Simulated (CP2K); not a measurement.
# r2SCAN/TZV2P-MOLOPT-SCAN-GTH (core potential) run of ZrO (SMILES [O][Zr])

Aim: the energy change on altering one bond length of ZrO at r2SCAN/TZV2P-MOLOPT-SCAN-GTH (core potential), from 2 runs. 

The results are computed with CP2K 2026.2.

3 further runs of the same task are left out: 3 that didn't finish.

## (1) The system as given

ZrO: 2 atoms, total charge 0, spin state singlet. As SMILES, `[O][Zr]`. The bond length is the measured one.

Bond lengths: O1–Zr2 1.712 Å.

## (2) The energy at r2SCAN/TZV2P-MOLOPT-SCAN-GTH (core potential)

Input file qs.inp:

```
&GLOBAL
  PROJECT_NAME qs
  RUN_TYPE ENERGY
  PRINT_LEVEL MEDIUM
&END GLOBAL

&FORCE_EVAL
  METHOD QS
  &DFT
    BASIS_SET_FILE_NAME BASIS_MOLOPT_UZH
    POTENTIAL_FILE_NAME POTENTIAL_UZH
    CHARGE 0
    MULTIPLICITY 1
    &QS
      METHOD GPW
      EPS_DEFAULT 1.0E-10
    &END QS
    &MGRID
      CUTOFF 550
      REL_CUTOFF 50
      NGRIDS 4
    &END MGRID
    &POISSON
      PERIODIC NONE
      POISSON_SOLVER MULTIPOLE
    &END POISSON
    &SCF
      SCF_GUESS ATOMIC
      EPS_SCF 1.0E-06
      MAX_SCF 30
      &OT ON
        MINIMIZER DIIS
        PRECONDITIONER FULL_SINGLE_INVERSE
      &END OT
      &OUTER_SCF
        EPS_SCF 1.0E-06
        MAX_SCF 10
      &END OUTER_SCF
    &END SCF
    &XC
      &XC_FUNCTIONAL
        &MGGA_X_R2SCAN
        &END MGGA_X_R2SCAN
        &MGGA_C_R2SCAN
        &END MGGA_C_R2SCAN
      &END XC_FUNCTIONAL
    &END XC
    &PRINT
      &MOMENTS
        PERIODIC F
        REFERENCE COM
        MAX_MOMENT 1
      &END MOMENTS
      &MO_CUBES
        NLUMO 5
        NHOMO -1
        WRITE_CUBE F
      &END MO_CUBES
      &HIRSHFELD OFF
      &END HIRSHFELD
    &END PRINT
  &END DFT
  &SUBSYS
    &CELL
      ABC [angstrom] 7 7 8.7
      PERIODIC NONE
    &END CELL
    &COORD
      O      3.500000     3.500000     3.494200
      Zr     3.500000     3.500000     5.205800
    &END COORD
    &KIND O
      BASIS_SET TZV2P-MOLOPT-SCAN-GTH-q6
      POTENTIAL GTH-SCAN-q6
    &END KIND
    &KIND Zr
      BASIS_SET TZV2P-MOLOPT-SCAN-GTH-q12
      POTENTIAL GTH-SCAN-q12
    &END KIND
  &END SUBSYS
&END FORCE_EVAL
```

On the command line:

```sh
OMP_NUM_THREADS=1 cp2k.psmp qs.inp > qs.out
```

The program printed (excerpt; [...] marks lines left out):

```text
CP2K| version string:                                       CP2K version 2026.2
[...]
 GLOBAL| Method name                                                        CP2K
[...]
 GLOBAL| Run type                                                         ENERGY
[...]
 DFT| Spin restricted Kohn-Sham (RKS) calculation                            RKS
 DFT| Multiplicity                                                             1
[...]
 DFT| Charge                                                                   0
[...]
 FUNCTIONAL| MGGA_X_R2SCAN:
[...]
 FUNCTIONAL| MGGA_C_R2SCAN:
[...]
 QS| Method:                                                                 GPW
[...]
 QS| Density cutoff [a.u.]:                                                275.0
[...]
 QS| Relative density cutoff [a.u.]:                                        25.0
[...]
                             - Atoms:                                          2
[...]
                             - Spherical basis functions:                     71
[...]
 Number of electrons:                                                         18
[...]
     1 OT DIIS     0.80E-01    1.1     0.27507923       -60.9380095683 -6.09E+01
[...]
     6 OT DIIS     0.80E-01    1.3     0.00000075       -62.4930991589 -7.93E-10
  *** SCF run converged in     6 steps ***
[...]
  Overlap energy of the core charge distribution:               0.00000003774361
  Self energy of the core charge distribution:               -126.86993862933483
  Core Hamiltonian energy:                                     30.41710239296821
  Hartree energy:                                              43.11997686947895
  Exchange-correlation energy:                                 -9.16023982971041
  Total energy:                                               -62.49309915885446
[...]
                     Mulliken Population Analysis
 #  Atom  Element  Kind  Atomic population                           Net charge
       1     O        1          6.472000                             -0.472000
       2     Zr       2         11.528000                              0.472000
 # Total charge                             18.000000                 -0.000000
[...]
  Dipole moment [Debye]
    X=  0.1251657E-05 Y= -0.7449843E-06 Z=  0.2498478E+01  Total=      2.4984778
[...]
 HOMO - LUMO gap [eV] :    0.408927
 ENERGY| Total FORCE_EVAL ( QS ) energy [hartree]            -62.493099158854463
[...]
```

Wall time 2.1 min (1 thread of Arm Neoverse V1, shared host); peak memory 0.61 GiB.

## (3) The distorted shape

Input file job.inp:

```
&GLOBAL
  PROJECT_NAME job
  RUN_TYPE ENERGY
  PRINT_LEVEL MEDIUM
&END GLOBAL

&FORCE_EVAL
  METHOD QS
  &DFT
    BASIS_SET_FILE_NAME BASIS_MOLOPT_UZH
    POTENTIAL_FILE_NAME POTENTIAL_UZH
    CHARGE 0
    MULTIPLICITY 1
    &QS
      METHOD GPW
      EPS_DEFAULT 1.0E-10
    &END QS
    &MGRID
      CUTOFF 550
      REL_CUTOFF 50
      NGRIDS 4
    &END MGRID
    &POISSON
      PERIODIC NONE
      POISSON_SOLVER MULTIPOLE
    &END POISSON
    &SCF
      SCF_GUESS ATOMIC
      EPS_SCF 1.0E-06
      MAX_SCF 40
      &OT ON
        MINIMIZER DIIS
        PRECONDITIONER FULL_ALL
      &END OT
      &OUTER_SCF
        EPS_SCF 1.0E-06
        MAX_SCF 10
      &END OUTER_SCF
    &END SCF
    # functional
    &XC
      &XC_FUNCTIONAL
        &MGGA_X_R2SCAN
        &END MGGA_X_R2SCAN
        &MGGA_C_R2SCAN
        &END MGGA_C_R2SCAN
      &END XC_FUNCTIONAL
    &END XC
    # extra output
    &PRINT
      &MOMENTS
        PERIODIC F
        REFERENCE COM
        MAX_MOMENT 1
      &END MOMENTS
      &MO_CUBES
        NLUMO 3
        NHOMO -1
        WRITE_CUBE F
      &END MO_CUBES
      &HIRSHFELD OFF
      &END HIRSHFELD
    &END PRINT
  &END DFT
  &SUBSYS
    &CELL
      ABC [angstrom] 7 7 9.2
      PERIODIC NONE
    &END CELL
    &COORD
      O      0.000000     0.000000    -0.513500
      Zr     0.000000     0.000000     1.711600
    &END COORD
    &TOPOLOGY
      &CENTER_COORDINATES
      &END CENTER_COORDINATES
    &END TOPOLOGY
    &KIND O
      BASIS_SET TZV2P-MOLOPT-SCAN-GTH-q6
      POTENTIAL GTH-SCAN-q6
    &END KIND
    &KIND Zr
      BASIS_SET TZV2P-MOLOPT-SCAN-GTH-q12
      POTENTIAL GTH-SCAN-q12
    &END KIND
  &END SUBSYS
&END FORCE_EVAL
```

On the command line:

```sh
OMP_NUM_THREADS=1 cp2k.psmp job.inp > job.out
```

The program printed (excerpt; [...] marks lines left out):

```text
CP2K| version string:                                       CP2K version 2026.2
[...]
 GLOBAL| Method name                                                        CP2K
[...]
 GLOBAL| Run type                                                         ENERGY
[...]
 DFT| Spin restricted Kohn-Sham (RKS) calculation                            RKS
 DFT| Multiplicity                                                             1
[...]
 DFT| Charge                                                                   0
[...]
 FUNCTIONAL| MGGA_X_R2SCAN:
[...]
 FUNCTIONAL| MGGA_C_R2SCAN:
[...]
 QS| Method:                                                                 GPW
[...]
 QS| Density cutoff [a.u.]:                                                275.0
[...]
 QS| Relative density cutoff [a.u.]:                                        25.0
[...]
                             - Atoms:                                          2
[...]
                             - Spherical basis functions:                     71
[...]
 Number of electrons:                                                         18
[...]
     1 OT DIIS     0.15E+00    1.2     0.19222589       -60.7900068420 -6.08E+01
[...]
    17 OT DIIS     0.15E+00    1.4     0.00000081       -62.3762319821 -4.54E-10
  *** SCF run converged in    17 steps ***
[...]
  Overlap energy of the core charge distribution:               0.00000000000008
  Self energy of the core charge distribution:               -126.86993862933483
  Core Hamiltonian energy:                                     29.79612022655237
  Hartree energy:                                              43.65985026948704
  Exchange-correlation energy:                                 -8.96226384881444
  Total energy:                                               -62.37623198210977
[...]
                     Mulliken Population Analysis
 #  Atom  Element  Kind  Atomic population                           Net charge
       1     O        1          6.610029                             -0.610029
       2     Zr       2         11.389971                              0.610029
 # Total charge                             18.000000                 -0.000000
[...]
  Dipole moment [Debye]
    X= -0.5703472E-05 Y= -0.2654798E-04 Z=  0.5510698E+01  Total=      5.5106976
[...]
 HOMO - LUMO gap [eV] :    0.168951
 ENERGY| Total FORCE_EVAL ( QS ) energy [hartree]            -62.376231982109772
[...]
```

Wall time 82 s (1 thread of Arm Neoverse V1, shared host); peak memory 0.64 GiB.

## (4) Results

At r2SCAN/TZV2P-MOLOPT-SCAN-GTH (core potential):

| quantity | value |
| --- | --- |
| first shape: total energy | -62.49310 Eh |
| first shape: dipole moment | 2.50 D |
| first shape: HOMO energy | -4.29 eV |
| first shape: LUMO energy | -3.88 eV |
| first shape: HOMO–LUMO gap | 0.41 eV |
| distorted shape: total energy | -62.37623 Eh |
| distorted shape: dipole moment | 5.51 D |
| distorted shape: HOMO energy | -4.88 eV |
| distorted shape: LUMO energy | -4.71 eV |
| distorted shape: HOMO–LUMO gap | 0.17 eV |
| energy change with the O1–Zr2 bond stretched from 1.712 to 2.225 Å | 3.180 eV |

**Reading.** With the O1–Zr2 bond stretched from 1.712 to 2.225 Å the energy rises by 3.18 eV (73 kcal/mol). The first shape isn't relaxed at this level, so the change isn't measured from a minimum.
